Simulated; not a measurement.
# TeO2: the cost of one run

Program: an electronic-structure code. Linear response, PAW datasets, plane waves. The values are computed, spin-unpolarised, and not measurements.

## 1. The system as given

The cell was relaxed beforehand with r2SCAN.

It is tetragonal, P4_32_12 (No. 96); conventional cell a = 4.845 Å, c = 7.704 Å, 15.07 Å³ an atom. Te has 4 O at 1.88–2.13 Å; O has 2 Te at 1.88–2.13 Å.

Coordinates:

```cif
data_structure
_symmetry_space_group_name_H-M 'P4_32_12'
_symmetry_Int_Tables_number 96
_cell_length_a 4.8445
_cell_length_b 4.8445
_cell_length_c 7.7039
_cell_angle_alpha 90.000
_cell_angle_beta 90.000
_cell_angle_gamma 90.000
_cell_volume 180.81
loop_
_atom_site_label
_atom_site_type_symbol
_atom_site_symmetry_multiplicity
_atom_site_Wyckoff_symbol
_atom_site_fract_x
_atom_site_fract_y
_atom_site_fract_z
_atom_site_occupancy
Te1 Te 4 a 0.02991 0.02991 0.00000 1
O1 O 8 b 0.26192 0.13891 0.18400 1
```

## 2. Field response with r2SCAN

File input.yaml:

```yaml
crystal:
  lattice:
    - [4.8445139435, 0.0, 0.0]
    - [0.0, 4.8445139435, 0.0]
    - [0.0, 0.0, 7.7039250967]
  atoms:
    - { symbol: Te, position: [0.0299135308, 0.0299135308, 0.0] }
    - { symbol: Te, position: [0.4700864692, 0.5299135308, 0.75] }
    - { symbol: Te, position: [0.5299135308, 0.4700864692, 0.25] }
    - { symbol: Te, position: [0.9700864692, 0.9700864692, 0.5] }
    - { symbol: O, position: [0.2619249702, 0.1389132727, 0.184000001] }
    - { symbol: O, position: [0.3610867273, 0.7619249702, 0.934000001] }
    - { symbol: O, position: [0.6389132727, 0.2380750298, 0.434000001] }
    - { symbol: O, position: [0.7619249702, 0.3610867273, 0.065999999] }
    - { symbol: O, position: [0.2380750298, 0.6389132727, 0.565999999] }
    - { symbol: O, position: [0.7380750298, 0.8610867273, 0.684000001] }
    - { symbol: O, position: [0.1389132727, 0.2619249702, 0.815999999] }
    - { symbol: O, position: [0.8610867273, 0.7380750298, 0.315999999] }
kpoints:
  mp_grid: { grid: [4, 4, 4] }
hamiltonian:
  xc: r2scan
scf:
  occupations: { method: fixed }
dielectric: {}
```

What time and memory should one allow on 1 × NVIDIA H100 80GB HBM3 with 2 threads of AMD EPYC 7R13 (Zen 3), shared host?

About 47 s, with a peak of 3.8 GiB on the host.
